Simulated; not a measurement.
# Si2P3: further runs on a relaxed guess, part 3 of 4

Aim: for this structure of Si2P3, compute bands, density of states and charges, tighten the relaxation, test it by its phonons and see how the gap depends on the functional.

DFT PBE, scalar-relativistic, plane waves, PAW. The steps go on from the part before.

## 6. Changed: starting moments, f_tol 0.1, max_displacement 0.05, spin_polarized true

The input, input.yaml:

```yaml
crystal:
  lattice:
    - [1.7954439746, 1.0366000454, 17.4328084248]
    - [-1.7954439746, 1.0366000454, 17.4328084248]
    - [0.0, -2.0732001408, 17.4328084219]
  atoms:
    - { symbol: Si, position: [0.7238737783, 0.7238737783, 0.7238737783], spin: 1.0 }
    - { symbol: Si, position: [0.8770965317, 0.8770965317, 0.8770965317], spin: -0.5 }
    - { symbol: Si, position: [0.1229034683, 0.1229034683, 0.1229034683], spin: 0.5 }
    - { symbol: Si, position: [0.2761262217, 0.2761262217, 0.2761262217], spin: 0.5 }
    - { symbol: P, position: [0.3716560535, 0.3716560535, 0.3716560535], spin: -2.0 }
    - { symbol: P, position: [0.520464846, 0.520464846, 0.520464846], spin: -2.0 }
    - { symbol: P, position: [0.479535154, 0.479535154, 0.479535154], spin: 2.0 }
    - { symbol: P, position: [0.6283439465, 0.6283439465, 0.6283439465], spin: -0.5 }
    - { symbol: P, position: [0.7668802454, 0.7668802454, 0.7668802454], spin: -0.5 }
    - { symbol: P, position: [0.2331197546, 0.2331197546, 0.2331197546], spin: 4.0 }
basis:
  ecutwfc: 420
kpoints:
  mp_grid: { grid: [12, 12, 12] }
hamiltonian:
  xc: pbe
scf:
  occupations: { method: fermi_dirac, width: 0.15 }
output:
  forces: true
  eigenvalues: true
  stress: true
relax:
  adjacent_minimum: "off"
  f_tol: 0.1
  max_steps: 60
  cell: { stress_tol: 0.01 }
  max_displacement: 0.05
magnetization:
  spin_polarized: true
```

Started as:

```
dft run input.yaml --threads 4 --pin off --max-ram 8192MiB --backend cpu --events-out ev --progress --plain --runs-dir out
```

The program printed (excerpt; [...] marks lines left out):

```text
Warning: RAYON_NUM_THREADS=4 ignored (pool sized by the plan → 4); use --threads N
[...]
band count auto-derived: 41 (N_el = 46.0; filled up to band 23; 40 by the electrons, moments and atoms)
[...]
Pseudopotentials: kind: paw
Pseudopotential: Si, paw, valence charge 4, recommended cutoff 420 eV (normal), Si.paw
Pseudopotential: P, paw, valence charge 5, recommended cutoff 420 eV (normal), P.paw
Functional definition: PBE
[...]
Crystal: 10 atoms, lattice volume = 194.671 Å³
[...]
WARN: the starting moments were not kept: the SCF closed with an absolute magnetisation of 1.7e-5 μB, where they sum to 13.5 μB in size (10 sites). That is at most 0.1 of that sum. Measured as dr2_m measures the in/out step, that magnetisation stands 9.7e-12 eV from none, at or under the [...]
    - { symbol: Si, position: [0.12286516158231947, 0.12286516158231947, 0.12286516158231944] }
    - { symbol: Si, position: [0.27617288615464697, 0.27617288615464697, 0.2761728861546469] }
    - { symbol: P, position: [0.371628126097416, 0.371628126097416, 0.37162812609741597] }
    - { symbol: P, position: [0.5204436771126218, 0.5204436771126218, 0.5204436771126218] }
    - { symbol: P, position: [0.4795563200028768, 0.4795563200028768, 0.4795563200028768] }
    - { symbol: P, position: [0.6283718773905127, 0.6283718773905127, 0.6283718773905127] }
    - { symbol: P, position: [0.7668861559866631, 0.7668861559866631, 0.766886155986663] }
    - { symbol: P, position: [0.23311384718761533, 0.23311384718761533, 0.23311384718761533] }
```

Run time: 3.3 min. Hardware: 4 threads of Intel Xeon 6975P-C (Granite Rapids), shared host; peak memory 2.3 GiB.

| run | ending | energy change | pressure (GPa) | gap (eV) | force (eV/Å) | cycles | time |
| --- | --- | --- | --- | --- | --- | --- | --- |
| step 5 | converged | 0 | 0.0 | 0.00 | 0.00 | 44 | 72 s |
| variant | converged | 0.0 meV/atom | 0.0 | 0.00 | 0.00 | 47 | 3.3 min |

With the changed spin polarisation, convergence setting and walk settings the energy stays within 0.5 meV/atom: no moment survives, so both runs end on the same non-magnetic state.

## 7. Force constants and dispersion

The input, input.yaml:

```yaml
crystal:
  lattice:
    - [1.7955978509, 1.0366888861, 17.4264198798]
    - [-1.7955978509, 1.0366888861, 17.4264198798]
    - [0.0, -2.0733778216, 17.4264198769]
  atoms:
    - { symbol: Si, position: [0.7237990292, 0.7237990292, 0.7237990292] }
    - { symbol: Si, position: [0.8771460315, 0.8771460315, 0.8771460315] }
    - { symbol: Si, position: [0.1228539685, 0.1228539685, 0.1228539685] }
    - { symbol: Si, position: [0.2762009708, 0.2762009708, 0.2762009708] }
    - { symbol: P, position: [0.3715960581, 0.3715960581, 0.3715960581] }
    - { symbol: P, position: [0.5204493668, 0.5204493668, 0.5204493668] }
    - { symbol: P, position: [0.4795506332, 0.4795506332, 0.4795506332] }
    - { symbol: P, position: [0.6284039419, 0.6284039419, 0.6284039419] }
    - { symbol: P, position: [0.7668668847, 0.7668668847, 0.7668668847] }
    - { symbol: P, position: [0.2331331153, 0.2331331153, 0.2331331153] }
basis:
  ecutwfc: 420
kpoints:
  mp_grid: { grid: [12, 12, 12] }
hamiltonian:
  xc: pbe
scf:
  occupations: { method: fermi_dirac, width: 0.15 }
output:
  eigenvalues: true
phonons:
  method: dfpt
  eigenvectors: true
  qmesh: [2, 2, 2]
  temperatures: { t_max: 1000, t_step: 100 }
  qpath:
    path:
      - [[0.0, 0.0, 0.0], [0.5, 0.5, 0.5], [0.830974, 0.169026, 0.5]]
      - [[0.5, -0.169026, 0.169026], [0.5, 0.0, 0.0], [0.0, 0.0, 0.0], [0.334513, -0.334513, 0.0]]
      - [[0.665487, 0.0, 0.334513], [0.5, 0.0, 0.5], [0.0, 0.0, 0.0]]
    npoints: 8
```

Started as:

```
dft run input.yaml --threads 4 --pin off --max-ram 8192MiB --backend cpu --events-out ev --progress --plain --runs-dir out
```

The program printed:

```text
Warning: phonons: the dynamical matrix that this run interpolates holds no multipole term above the dipole-dipole one, and a site of this crystal is no centre of inversion, so its interpolated transverse optical and acoustic branches and sound speeds can stay off near Gamma, and the density of states and the thermodynamics with them. What a run solves at a wave vector of phonons.qpoints, Gamma apart, where the deck admits one, is free of this, and under fd what a larger phonons.supercell samples
Warning: RAYON_NUM_THREADS=4 ignored (pool sized by the plan → 4); use --threads N
band count auto-derived: 34 (N_el = 46.0; filled up to band 23; 33 by the electrons, moments and atoms)
Engine: dft, x86_64-unknown-linux-gnu
Pseudopotentials: kind: paw
Pseudopotential: Si, paw, valence charge 4, recommended cutoff 420 eV (normal), Si.paw
Pseudopotential: P, paw, valence charge 5, recommended cutoff 420 eV (normal), P.paw
Functional definition: PBE
  parameter kappa = 0.804
  parameter beta = 0.06672455060314922
  exchange = pbe_x(kappa = kappa, mu = beta*pi^2/3)
  correlation = pbe_c(beta = beta)
Crystal: 10 atoms, lattice volume = 194.633 Å³
Basis set: ecut = 420 eV, 3731 PW (Γ), exchange–correlation on 240×240×240 points (8 copies of the dense FFT grid, shifted against one another)
Bands: 34, of which v1, the nominal top of the filled ones, is band 23 counted from 1 (22 counted from 0)
Symmetry: 12 space group operations
k-points: 189 of 1728
Non-local potential: Si, projectors of the file, l = 0: 2, l = 1: 2, l = 2: 2
Non-local potential: P, projectors of the file, l = 0: 2, l = 1: 2, l = 2: 2
PAW form: soft (Blöchl's): semilocal exchange-correlation on the pseudo side does not see the compensation charge
PAW one-centre angular grid: Si, 110 points (default); XC on 64 Gauss nodes
PAW one-centre angular grid: P, 110 points (default); XC on 64 Gauss nodes
Initial density: superposition of atomic densities (neutral atoms: chi_scale 0, normalization atom), corrected by the library's trained network
Initial wavefunctions: pseudopotential atomic-orbital guess
Functional: x = pbe(κ = 0.804, μ = 0.2195149727645171), c = pbe(β = 0.06672455060314922)
SCF iter   1: F=—  HF=-7078.151627 eV  |F-HF|=—  |Δ(HF+E_count)|=         —  Δρ=2.19e-3  dr2=2.59e-2  ethr=1.77e-3  ⟨swp⟩=8.7  Hψ=40188  notcnv=0
preconditioner: auto → LDOS  [metal: Δε(μ)=0.019 eV  Ē_g=8.889 eV  σ=0.150 eV  W_gap=0.03  n_scr=34 (ndim 8)  ℏωp=18.1 eV  f_vac=0.028  D(μ)=1.81/eV (n_scr^D=6)  β→1.0]
SCF iter   2: F=—  HF=-7078.153394 eV  |F-HF|=—  |Δ(HF+E_count)|=   1.77e-3  Δρ=1.21e-3  dr2=1.45e-2  ethr=5.62e-5  ⟨swp⟩=2.2  Hψ=11952  notcnv=0
SCF iter   3: F=—  HF=-7078.150887 eV  |F-HF|=—  |Δ(HF+E_count)|=   2.51e-3  Δρ=3.02e-4  dr2=1.09e-3  ethr=3.15e-5  ⟨swp⟩=2.7  Hψ=10524  notcnv=0
SCF iter   4: F=—  HF=-7078.150805 eV  |F-HF|=—  |Δ(HF+E_count)|=   8.16e-5  Δρ=1.34e-4  dr2=1.66e-4  ethr=2.38e-6  ⟨swp⟩=2.2  Hψ=9255  notcnv=0
SCF iter   5: F=—  HF=-7078.150782 eV  |F-HF|=—  |Δ(HF+E_count)|=   2.33e-5  Δρ=3.11e-5  dr2=3.84e-6  ethr=3.60e-7  ⟨swp⟩=2.2  Hψ=9013  notcnv=0
SCF iter   6: F=—  HF=-7078.150803 eV  |F-HF|=—  |Δ(HF+E_count)|=   2.11e-5  Δρ=1.10e-5  dr2=3.40e-7  ethr=8.35e-9  ⟨swp⟩=2.4  Hψ=11413  notcnv=0
SCF iter   7: F=—  HF=-7078.150803 eV  |F-HF|=—  |Δ(HF+E_count)|=   1.98e-7  Δρ=3.37e-6  dr2=2.46e-8  ethr=7.39e-10  ⟨swp⟩=2.3  Hψ=11131  notcnv=0
SCF iter   8: F=—  HF=-7078.150803 eV  |F-HF|=—  |Δ(HF+E_count)|=   3.25e-8  Δρ=7.19e-7  dr2=1.37e-9  ethr=5.35e-11  ⟨swp⟩=2.6  Hψ=12061  notcnv=0
SCF iter   9: F=—  HF=-7078.150803 eV  |F-HF|=—  |Δ(HF+E_count)|=   1.07e-9  Δρ=2.22e-7  dr2=8.19e-11  ethr=2.97e-12  ⟨swp⟩=3.0  Hψ=13820  notcnv=0
SCF iter  10: F=-7078.150803 eV  HF=-7078.150803 eV  |F-HF|=0.00e0  |Δ(HF+E_count)|=  4.17e-10  Δρ=4.94e-8  dr2=6.28e-12  ethr=1.00e-12  ⟨swp⟩=10.6  Hψ=40714  notcnv=0
SCF 1 converged in 10 iterations: F = -7078.150803 eV  dr2 = 6.28e-12
Initial density: read from a saved state, or passed on in memory by an earlier SCF of this step, an earlier step, the calling program or the single point that the run made first
iter 1 solved again at ethr=5.84e-7 eV; its pass at ethr=3.10e-3 eV (dr2=2.68e-4 eV) is discarded
SCF iter   1: F=—  HF=-7078.150782 eV  |F-HF|=—  |Δ(HF+E_count)|=         —  Δρ=1.19e-6  dr2=2.99e-9  ethr=5.84e-7  ⟨swp⟩=3.8  Hψ=58121  notcnv=0
eigensolver tolerance schedule: the retry pair's looser diagonalisation over-reported the residual by 89816.78 of it (diagonalisation noise at an unbounded share of the residual, at the tolerance the schedule requests for it); recorded, not acted on — ethr = c·dr2/N_el stays at c = 1.0e-1
preconditioner: auto → LDOS  [metal: Δε(μ)=0.017 eV  Ē_g=8.894 eV  σ=0.150 eV  W_gap=0.03  n_scr=34 (ndim 8)  ℏωp=18.1 eV  f_vac=0.024  D(μ)=1.79/eV (n_scr^D=6)  β→1.0]
SCF iter   2: F=—  HF=-7078.150803 eV  |F-HF|=—  |Δ(HF+E_count)|=   2.14e-5  Δρ=1.61e-6  dr2=1.37e-8  ethr=6.50e-12  ⟨swp⟩=5.2  Hψ=21913  notcnv=0
SCF iter   3: F=—  HF=-7078.150803 eV  |F-HF|=—  |Δ(HF+E_count)|=   2.66e-9  Δρ=8.01e-7  dr2=1.06e-9  ethr=6.50e-12  ⟨swp⟩=2.4  Hψ=10699  notcnv=0
SCF iter   4: F=—  HF=-7078.150803 eV  |F-HF|=—  |Δ(HF+E_count)|=  1.03e-10  Δρ=5.41e-7  dr2=6.31e-10  ethr=2.30e-12  ⟨swp⟩=2.4  Hψ=8763  notcnv=0
SCF iter   5: F=—  HF=-7078.150803 eV  |F-HF|=—  |Δ(HF+E_count)|=  7.19e-11  Δρ=3.71e-7  dr2=2.86e-10  ethr=1.37e-12  ⟨swp⟩=1.1  Hψ=6464  notcnv=0
SCF iter   6: F=—  HF=-7078.150803 eV  |F-HF|=—  |Δ(HF+E_count)|=  4.18e-11  Δρ=1.71e-7  dr2=6.13e-11  ethr=1.00e-12  ⟨swp⟩=1.6  Hψ=6768  notcnv=0
SCF iter   7: F=-7078.150803 eV  HF=-7078.150803 eV  |F-HF|=9.09e-13  |Δ(HF+E_count)|=  3.82e-11  Δρ=5.20e-9  dr2=1.21e-13  ethr=1.00e-12  ⟨swp⟩=6.3  Hψ=27363  notcnv=0
SCF 2 converged in 7 iterations: F = -7078.150803 eV  dr2 = 1.21e-13
phonons: the bands overlap, so this run is a metal and interpolates without the dipole-dipole term. If the crystal is really an insulator or semiconductor, its LO-TO splitting is missing
NSCF: frozen V_eff on 189 k-points
WARN: eigensolver did not converge in 5 slots of this pass, the one above among them; of largest residual over every band (k=114): 1 band(s) unlocked (lowest unlocked band 33, counted from 0; max residual 5.68e-5 eV among the unlocked bands, 5.68e-5 eV over every band); of lowest unlocked band (k=8): band 33
NSCF: frozen V_eff on 476 k-points
DFPT response loops at q = (0, 0, 0) (fractional): preconditioner auto → Kerker (q_TF=auto, 2.145 Å⁻¹) (partly filled bands, converged f_vac=0.024); β = 1.00, the filter's whole step (`scf.mixing.beta` (0.50) is not read by the response loops under this deck's `scf.mixing.preconditioner`; to damp them name `kerker` or `kerker_dos`, under which they read `scf.mixing.beta`, and type it under 1.00, their step now; both keys bind the ground state too); Broyden in place of MSR1
the response loops of the zone centre start from zero, take more passes and end by a threshold: the memory limit or budget leaves too little room for the subspace of the ground state's own states beside the solves, or none could be made (phonons.method)
```

Run time: 38 min. Hardware: 4 threads of Intel Xeon 6975P-C (Granite Rapids), shared host.

It was stopped at the time limit.

## 8. Linear response at Γ

Changes to input.yaml since step 7:

```diff
@@ -29,9 +29 @@
   eigenvectors: true
-  qmesh: [2, 2, 2]
-  temperatures: { t_max: 1000, t_step: 100 }
-  qpath:
-    path:
-      - [[0.0, 0.0, 0.0], [0.5, 0.5, 0.5], [0.830974, 0.169026, 0.5]]
-      - [[0.5, -0.169026, 0.169026], [0.5, 0.0, 0.0], [0.0, 0.0, 0.0], [0.334513, -0.334513, 0.0]]
-      - [[0.665487, 0.0, 0.334513], [0.5, 0.0, 0.5], [0.0, 0.0, 0.0]]
-    npoints: 8
```

Started as:

```
dft run input.yaml --threads 4 --pin off --max-ram 8192MiB --backend cpu --events-out ev --progress --plain --runs-dir out
```

The program printed:

```text
Warning: RAYON_NUM_THREADS=4 ignored (pool sized by the plan → 4); use --threads N
band count auto-derived: 34 (N_el = 46.0; filled up to band 23; 33 by the electrons, moments and atoms)
Engine: dft, x86_64-unknown-linux-gnu
Pseudopotentials: kind: paw
Pseudopotential: Si, paw, valence charge 4, recommended cutoff 420 eV (normal), Si.paw
Pseudopotential: P, paw, valence charge 5, recommended cutoff 420 eV (normal), P.paw
Functional definition: PBE
  parameter kappa = 0.804
  parameter beta = 0.06672455060314922
  exchange = pbe_x(kappa = kappa, mu = beta*pi^2/3)
  correlation = pbe_c(beta = beta)
Crystal: 10 atoms, lattice volume = 194.633 Å³
Basis set: ecut = 420 eV, 3731 PW (Γ), exchange–correlation on 240×240×240 points (8 copies of the dense FFT grid, shifted against one another)
Bands: 34, of which v1, the nominal top of the filled ones, is band 23 counted from 1 (22 counted from 0)
Symmetry: 12 space group operations
k-points: 476 of 1728 (irreducible under 2 space group operations, time reversal used)
Non-local potential: Si, projectors of the file, l = 0: 2, l = 1: 2, l = 2: 2
Non-local potential: P, projectors of the file, l = 0: 2, l = 1: 2, l = 2: 2
PAW form: soft (Blöchl's): semilocal exchange-correlation on the pseudo side does not see the compensation charge
PAW one-centre angular grid: Si, 110 points (default); XC on 64 Gauss nodes
PAW one-centre angular grid: P, 110 points (default); XC on 64 Gauss nodes
Initial density: superposition of atomic densities (neutral atoms: chi_scale 0, normalization atom), corrected by the library's trained network
Initial wavefunctions: pseudopotential atomic-orbital guess
Functional: x = pbe(κ = 0.804, μ = 0.2195149727645171), c = pbe(β = 0.06672455060314922)
SCF iter   1: F=—  HF=-7078.151660 eV  |F-HF|=—  |Δ(HF+E_count)|=         —  Δρ=2.19e-3  dr2=2.58e-2  ethr=1.77e-3  ⟨swp⟩=8.7  Hψ=101378  notcnv=0
preconditioner: auto → LDOS  [metal: Δε(μ)=0.019 eV  Ē_g=8.889 eV  σ=0.150 eV  W_gap=0.03  n_scr=34 (ndim 8)  ℏωp=18.1 eV  f_vac=0.028  D(μ)=1.81/eV (n_scr^D=6)  β→1.0]
SCF iter   2: F=—  HF=-7078.153368 eV  |F-HF|=—  |Δ(HF+E_count)|=   1.71e-3  Δρ=1.20e-3  dr2=1.43e-2  ethr=5.60e-5  ⟨swp⟩=2.2  Hψ=30330  notcnv=0
SCF iter   3: F=—  HF=-7078.150887 eV  |F-HF|=—  |Δ(HF+E_count)|=   2.48e-3  Δρ=3.02e-4  dr2=1.10e-3  ethr=3.11e-5  ⟨swp⟩=2.7  Hψ=26575  notcnv=0
SCF iter   4: F=—  HF=-7078.150805 eV  |F-HF|=—  |Δ(HF+E_count)|=   8.16e-5  Δρ=1.33e-4  dr2=1.64e-4  ethr=2.39e-6  ⟨swp⟩=2.2  Hψ=22935  notcnv=0
SCF iter   5: F=—  HF=-7078.150781 eV  |F-HF|=—  |Δ(HF+E_count)|=   2.48e-5  Δρ=3.10e-5  dr2=3.83e-6  ethr=3.56e-7  ⟨swp⟩=2.3  Hψ=22970  notcnv=0
SCF iter   6: F=—  HF=-7078.150803 eV  |F-HF|=—  |Δ(HF+E_count)|=   2.24e-5  Δρ=1.09e-5  dr2=3.36e-7  ethr=8.32e-9  ⟨swp⟩=2.4  Hψ=28680  notcnv=0
SCF iter   7: F=—  HF=-7078.150803 eV  |F-HF|=—  |Δ(HF+E_count)|=   1.99e-7  Δρ=3.36e-6  dr2=2.46e-8  ethr=7.30e-10  ⟨swp⟩=2.3  Hψ=27603  notcnv=0
SCF iter   8: F=—  HF=-7078.150803 eV  |F-HF|=—  |Δ(HF+E_count)|=   3.24e-8  Δρ=7.11e-7  dr2=1.34e-9  ethr=5.35e-11  ⟨swp⟩=2.6  Hψ=30488  notcnv=0
SCF iter   9: F=—  HF=-7078.150803 eV  |F-HF|=—  |Δ(HF+E_count)|=   1.08e-9  Δρ=2.19e-7  dr2=7.95e-11  ethr=2.91e-12  ⟨swp⟩=3.0  Hψ=34828  notcnv=0
SCF iter  10: F=-7078.150803 eV  HF=-7078.150803 eV  |F-HF|=1.82e-12  |Δ(HF+E_count)|=  4.19e-10  Δρ=4.86e-8  dr2=5.89e-12  ethr=1.00e-12  ⟨swp⟩=10.7  Hψ=102547  notcnv=0
SCF 1 converged in 10 iterations: F = -7078.150803 eV  dr2 = 5.89e-12
DFPT response loops at Γ: preconditioner auto → Kerker (q_TF=auto, 2.145 Å⁻¹) (partly filled bands, converged f_vac=0.024); β = 1.00, the filter's whole step (`scf.mixing.beta` (0.50) is not read by the response loops under this deck's `scf.mixing.preconditioner`; to damp them name `kerker` or `kerker_dos`, under which they read `scf.mixing.beta`, and type it under 1.00, their step now; both keys bind the ground state too); Broyden in place of MSR1
the response loops of the zone centre start from zero, take more passes and end by a threshold: the memory limit or budget leaves too little room for the subspace of the ground state's own states beside the solves, or none could be made (phonons.method)
```

Run time: 13 min. Hardware: 4 threads of Intel Xeon 6975P-C (Granite Rapids), shared host.

The run hit its time limit, so its numbers aren't used.

(Part 3 of 4 ends here.)
